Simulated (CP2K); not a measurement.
**GFN2-xTB run of TlF (SMILES [F][Tl])**

Aim: the energy change on altering one bond length of TlF at GFN2-xTB, from 2 runs. 

The calculation is run with CP2K 2026.2.

3 further runs of the same task are left out: 3 set aside as unsound or not needed.

### Step 1. The molecule

TlF has 2 atoms, charge 0, and is taken as a singlet. As SMILES, `[F][Tl]`. The bond length is the measured one.

Bond lengths: F1–Tl2 2.084 Å.

### Step 2. A single-point energy at GFN2-xTB

The input, run.inp:

```
&GLOBAL
   PROJECT_NAME run
   RUN_TYPE ENERGY
   PRINT_LEVEL MEDIUM
&END GLOBAL

&FORCE_EVAL
   METHOD Quickstep
   &DFT
      &QS
         METHOD XTB
         EPS_DEFAULT 1.0E-10
         &XTB
            GFN_TYPE TBLITE
            &TBLITE
               METHOD GFN2
            &END TBLITE
            CHECK_ATOMIC_CHARGES F
         &END XTB
      &END QS
      &POISSON
         PERIODIC NONE
         POISSON_SOLVER ANALYTIC
      &END POISSON
      &SCF
         SCF_GUESS ATOMIC
         EPS_SCF 1.0E-06
         MAX_SCF 150
         ADDED_MOS 2
         &DIAGONALIZATION
            ALGORITHM STANDARD
         &END DIAGONALIZATION
         &MIXING
            METHOD DIRECT_P_MIXING
            ALPHA 0.4
         &END MIXING
      &END SCF
      &PRINT
         &MOMENTS
            PERIODIC F
            REFERENCE COM
            MAX_MOMENT 1
         &END MOMENTS
         &MO ON
            ENERGIES T
            OCCUPATION_NUMBERS T
            NDIGITS 6
            &EACH
               QS_SCF 0
            &END EACH
            ADD_LAST NUMERIC
         &END MO
         &HIRSHFELD OFF
         &END HIRSHFELD
      &END PRINT
   &END DFT
   &SUBSYS
      &CELL
         ABC 16 16 18.1
         PERIODIC NONE
      &END CELL
      &COORD
         UNIT bohr
         F      0.0000000     0.0000000     0.0000000
         Tl     0.0000000     0.0000000     3.9390169
      &END COORD
      &TOPOLOGY
         &CENTER_COORDINATES
         &END CENTER_COORDINATES
      &END TOPOLOGY
   &END SUBSYS
&END FORCE_EVAL
```

Started as:

```bash
$ OMP_NUM_THREADS=1 cp2k.psmp -i run.inp -o run.out
```

The log of the run (excerpt; [...] marks lines left out):

```text
CP2K| version string:                                       CP2K version 2026.2
[...]
 GLOBAL| Method name                                                        CP2K
[...]
 GLOBAL| Run type                                                         ENERGY
[...]
                             - Atoms:                                          2
[...]
                             - Spherical basis functions:                      8
[...]
 Number of electrons:                                                         10
[...]
  *** SCF run converged in     8 steps ***
[...]
  Fermi energy:                                                -0.13176814963882
[...]
 TB_DIPOLE| Moment [Debye]          0.00000000       0.00000000       5.66744191
 TB_DIPOLE| Derivative [a.u.]       0.00000000       0.00000000       0.00000000
[...]
 ENERGY| Total FORCE_EVAL ( QS ) energy [hartree]             -6.391518808705609
[...]
```

Run time: 0.34 s. Hardware: 1 thread of Arm Neoverse V1, shared host.

### Step 3. The distorted shape

The input, mol.inp:

```
&GLOBAL
    PROJECT mol
    RUN_TYPE ENERGY
    PRINT_LEVEL MEDIUM
&END
&FORCE_EVAL
    METHOD QS
    &DFT
        &QS
            METHOD XTB
            EPS_DEFAULT 1.0E-10
            &XTB
                GFN_TYPE TBLITE
                &TBLITE
                    METHOD GFN2
                &END
                CHECK_ATOMIC_CHARGES F
            &END
        &END
        &POISSON
            PERIODIC NONE
            POISSON_SOLVER ANALYTIC
        &END
        &SCF
            SCF_GUESS ATOMIC
            EPS_SCF 1.0E-06
            MAX_SCF 150
            ADDED_MOS 2
            &DIAGONALIZATION
                ALGORITHM STANDARD
            &END
            &MIXING
                METHOD DIRECT_P_MIXING
                ALPHA 0.4
            &END
        &END
        &PRINT
            &MOMENTS
                PERIODIC F
                REFERENCE COM
                MAX_MOMENT 1
            &END
            &MO ON
                ENERGIES T
                OCCUPATION_NUMBERS T
                NDIGITS 6
                &EACH
                    QS_SCF 0
                &END
                ADD_LAST NUMERIC
            &END
            &HIRSHFELD OFF
            &END
        &END
    &END
    &SUBSYS
        &CELL
            ABC 16 16 18.7
            PERIODIC NONE
        &END
        &COORD
            UNIT bohr
            F      0.0000000     0.0000000    -1.1817629
            Tl     0.0000000     0.0000000     3.9390169
        &END
        &TOPOLOGY
            &CENTER_COORDINATES
            &END
        &END
    &END
&END
```

Started as:

```bash
$ OMP_NUM_THREADS=1 cp2k.psmp -i mol.inp > mol.out 2>&1
```

The log of the run (excerpt; [...] marks lines left out):

```text
CP2K| version string:                                       CP2K version 2026.2
[...]
 GLOBAL| Method name                                                        CP2K
[...]
 GLOBAL| Run type                                                         ENERGY
[...]
                             - Atoms:                                          2
[...]
                             - Spherical basis functions:                      8
[...]
 Number of electrons:                                                         10
[...]
  *** SCF run converged in     9 steps ***
[...]
  Fermi energy:                                                -0.15116906378956
[...]
 TB_DIPOLE| Moment [Debye]          0.00000000       0.00000000       9.05521601
 TB_DIPOLE| Derivative [a.u.]       0.00000000       0.00000000       0.00000000
[...]
 ENERGY| Total FORCE_EVAL ( QS ) energy [hartree]             -6.360769180841084
[...]
```

It took 0.26 s on 1 thread of Arm Neoverse V1, shared host.

### Step 4. Summary of results

Level: GFN2-xTB.

| quantity | value |
| --- | --- |
| first shape: total energy | -6.39152 Eh |
| first shape: dipole moment (from atomic charges alone) | 5.67 D |
| first shape: HOMO energy | -10.08 eV |
| first shape: LUMO energy | -2.65 eV |
| first shape: HOMO–LUMO gap | 7.42 eV |
| distorted shape: total energy | -6.36077 Eh |
| distorted shape: dipole moment (from atomic charges alone) | 9.06 D |
| distorted shape: HOMO energy | -8.17 eV |
| distorted shape: LUMO energy | -3.18 eV |
| distorted shape: HOMO–LUMO gap | 4.99 eV |
| energy change with the F1–Tl2 bond stretched from 2.084 to 2.710 Å | 0.837 eV |

With the F1–Tl2 bond stretched from 2.084 to 2.710 Å the energy rises by 0.84 eV (19.3 kcal/mol). The first shape isn't relaxed at this level, so the change isn't measured from a minimum. The dipole (first shape) comes from point charges on the atoms alone, without atomic dipoles, so it is partial. The dipole (distorted shape) comes from point charges on the atoms alone, without atomic dipoles, so it is partial.
